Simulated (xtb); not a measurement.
# C3H12Si3 (cyclo-(H2SiCH2)3): GFN0-xTB

What is the vertical singlet–triplet gap of C3H12Si3 (cyclo-(H2SiCH2)3) at GFN0-xTB? 

The results are computed with xtb 6.7.1.

7 further runs of the same task are left out: 7 set aside as unsound or not needed.

## Step 1: The system as given

C3H12Si3: 18 atoms, total charge 0, spin state singlet. The shape is that of a GFN2-xTB optimisation. The six-membered ring is boat-like, not the chair, which as a rule lies lower.

Some bond lengths: Si1–C4 1.904 Å, C4–Si5 1.898 Å, Si5–C8 1.902 Å, C8–Si9 1.906 Å, Si1–C12 1.901 Å, Si9–C12 1.898 Å, Si1–H2 1.473 Å, Si1–H3 1.472 Å, Si5–H6 1.473 Å, Si5–H7 1.471 Å, Si9–H10 1.471 Å, Si9–H11 1.473 Å, C4–H13 1.089 Å, C4–H14 1.090 Å, C8–H15 1.089 Å, C8–H16 1.089 Å. Some angles: Si1–C4–Si5 114.8°, C4–Si1–C12 110.1°, C4–Si5–C8 109.0°, Si5–C8–Si9 115.9°, C8–Si9–C12 109.5°, Si1–C12–Si9 114.5°, Si1–C4–H13 109.3°, Si1–C4–H14 108.7°, Si5–C4–H13 109.3°, Si5–C4–H14 108.5°.

## Step 2: Energy and gradient at GFN0-xTB

File in.coord:

```
$coord angs
    -0.2657700     0.0656000    -1.8841700  Si
     0.2382700     1.0148100    -2.8907800  H
    -1.1140600    -0.9210500    -2.5724700  H
     1.1931400    -0.8213400    -1.0406000  C
     1.6883700    -0.1103300     0.6484400  Si
     2.8323500    -0.8562700     1.2014300  H
     2.0947300     1.2959200     0.4982400  H
     0.2048400    -0.2337300     1.8330400  C
    -1.5066400     0.0911600     1.0604900  Si
    -2.2045900    -1.1838100     0.8316400  H
    -2.3257500     0.8979500     1.9815300  H
    -1.2952000     1.0039900    -0.5901800  C
     2.0557700    -0.8058600    -1.7046400  H
     0.9365400    -1.8724500    -0.9117200  H
     0.1938700    -1.2238100     2.2871200  H
     0.3665500     0.4612600     2.6557600  H
    -0.8182300     1.9646600    -0.3957100  H
    -2.2741800     1.2333100    -1.0074000  H
$end
```

The run is started by

```
$ xtb --grad --gfn 0 -P 1 -- in.coord | tee in.out
```

Log:

```text
* xtb version 6.7.1
[...]
          :  # basis functions                  66          :
[...]
          :  # electrons                        36          :
[...]
 Zeroth order Hamiltonian       ...        0 min,  0.001 sec (  9.649%)
[...]
         ::                     SUMMARY                     ::
         :::::::::::::::::::::::::::::::::::::::::::::::::::::
         :: total energy             -18.483368218536 Eh    ::
         :: gradient norm              0.025622314020 Eh/a0 ::
         :: HOMO-LUMO gap              5.221880666262 eV    ::
         ::.................................................::
         :: H0 energy                -18.578520573132 Eh    ::
         :: repulsion energy           0.246818840752 Eh    ::
         :: electrostat energy        -0.144869859204 Eh    ::
         :: -> Gsolv                   0.000000000000 Eh    ::
         ::    -> Gsasa                0.000000000000 Eh    ::
         ::    -> Gshift               0.000000000000 Eh    ::
         :: dispersion energy         -0.006796626952 Eh    ::
         :: short-range corr.          0.000000000000 Eh    ::
         :: add. restraining           0.000000000000 Eh    ::
         :: total charge               0.000000000000 e     ::
         :::::::::::::::::::::::::::::::::::::::::::::::::::::
[...]
        18        2.0000           -0.4313020             -11.7363 (HOMO)
        19                         -0.2394015              -6.5144 (LUMO)
[...]
     #   Z          covCN         q      C6AA      α(0)
     1  14 Si       3.681     0.572   135.042    21.488
     2   1 H        0.916    -0.112     6.015     3.836
     3   1 H        0.916    -0.112     6.004     3.832
     4   6 C        3.598    -0.674    43.124     9.596
     5  14 Si       3.670     0.575   134.997    21.489
     6   1 H        0.915    -0.114     6.077     3.856
     7   1 H        0.916    -0.112     6.004     3.833
     8   6 C        3.597    -0.667    42.874     9.570
     9  14 Si       3.673     0.574   135.015    21.489
    10   1 H        0.916    -0.112     6.001     3.832
    11   1 H        0.916    -0.113     6.056     3.849
    12   6 C        3.599    -0.677    43.253     9.610
    13   1 H        0.925     0.160     1.327     1.802
    14   1 H        0.925     0.166     1.290     1.776
[...]
     #   Z sym  total        # sym  WBO       # sym  WBO       # sym  WBO
 ---------------------------------------------------------------------------
     1  14 Si   3.932 --    12 C    0.944     4 C    0.942     2 H    0.884
                             3 H    0.884
     2   1 H    0.915 --     1 Si   0.884
     3   1 H    0.915 --     1 Si   0.884
     4   6 C    3.835 --     5 Si   0.955     1 Si   0.942    13 H    0.930
                            14 H    0.927
     5  14 Si   3.949 --     4 C    0.955     8 C    0.951     6 H    0.885
                             7 H    0.883
     6   1 H    0.915 --     5 Si   0.885
     7   1 H    0.915 --     5 Si   0.883
     8   6 C    3.832 --     5 Si   0.951     9 Si   0.945    16 H    0.929
                            15 H    0.929
     9  14 Si   3.940 --    12 C    0.952     8 C    0.945    11 H    0.885
[...]
          | TOTAL ENERGY              -18.483368218536 Eh   |
          | GRADIENT NORM               0.025622314020 Eh/α |
          | HOMO-LUMO GAP               5.221880666262 eV   |
           -------------------------------------------------
[...]
```

Standard error:

```text
normal termination of xtb
```

Run time: 0.043 s. Hardware: 1 thread of AMD EPYC 9R14 (Zen 4), shared host.

## Step 3: The triplet at the same level

File .CHRG:

```
0
```

File .UHF:

```
2
```

in.coord is that of step 2.

The run is started by

```
$ xtb in.coord --gfn 0 --grad > run.log
```

Log (excerpt; [...] marks lines left out):

```text
* xtb version 6.7.1
[...]
          :  # basis functions                  66          :
[...]
          :  # electrons                        36          :
[...]
 Zeroth order Hamiltonian       ...        0 min,  0.001 sec (  9.911%)
[...]
         ::                     SUMMARY                     ::
         :::::::::::::::::::::::::::::::::::::::::::::::::::::
         :: total energy             -18.292556715234 Eh    ::
         :: gradient norm              0.043100565176 Eh/a0 ::
         :: HOMO-LUMO gap              0.133198442701 eV    ::
         ::.................................................::
         :: H0 energy                -18.387709069830 Eh    ::
         :: repulsion energy           0.246818840752 Eh    ::
         :: electrostat energy        -0.144869859204 Eh    ::
         :: -> Gsolv                   0.000000000000 Eh    ::
         ::    -> Gsasa                0.000000000000 Eh    ::
         ::    -> Gshift               0.000000000000 Eh    ::
         :: dispersion energy         -0.006796626952 Eh    ::
         :: short-range corr.          0.000000000000 Eh    ::
         :: add. restraining           0.000000000000 Eh    ::
         :: total charge               0.000000000000 e     ::
         :::::::::::::::::::::::::::::::::::::::::::::::::::::
[...]
        19        0.9293           -0.2394015              -6.5144 (HOMO)
        20        0.0707           -0.2345065              -6.3812 (LUMO)
[...]
          | TOTAL ENERGY              -18.292556715234 Eh   |
          | GRADIENT NORM               0.043100565176 Eh/α |
          | HOMO-LUMO GAP               0.133198442701 eV   |
           -------------------------------------------------
[...]
```

Standard error:

```text
normal termination of xtb
```

Wall time 0.043 s (1 thread of AMD EPYC 9R14 (Zen 4), shared host).

## Step 4: What came out

Level: GFN0-xTB.

| quantity | value |
| --- | --- |
| singlet: total energy | -18.48337 Eh |
| singlet: dipole moment | 0.38 D |
| singlet: HOMO energy | -11.74 eV |
| singlet: LUMO energy | -6.51 eV |
| singlet: HOMO–LUMO gap | 5.22 eV |
| singlet: dispersion energy | -17.84 kJ/mol |
| singlet: largest force on an atom | 0.413 eV/Å |
| singlet: mean polarisability (D4 model) | 127.0 bohr³ |
| triplet: total energy | -18.29256 Eh |
| triplet: dipole moment | 1.85 D |
| triplet: HOMO energy (partly filled) | -6.51 eV |
| triplet: LUMO energy | -6.38 eV |
| triplet: dispersion energy | -17.84 kJ/mol |
| triplet: largest force on an atom | 1.764 eV/Å |
| triplet: mean polarisability (D4 model) | 127.0 bohr³ |
| vertical energy of the triplet above the singlet | 5.192 eV |

The method runs without spin polarisation, so open shells lack the exchange term that lowers high spin: such gaps come out too high and can have the wrong sign. The largest force (singlet) is 0.41 eV/Å: the shape isn't a stationary point for this species at this level. At this shape the triplet lies 5.19 eV (501 kJ/mol) above the singlet.
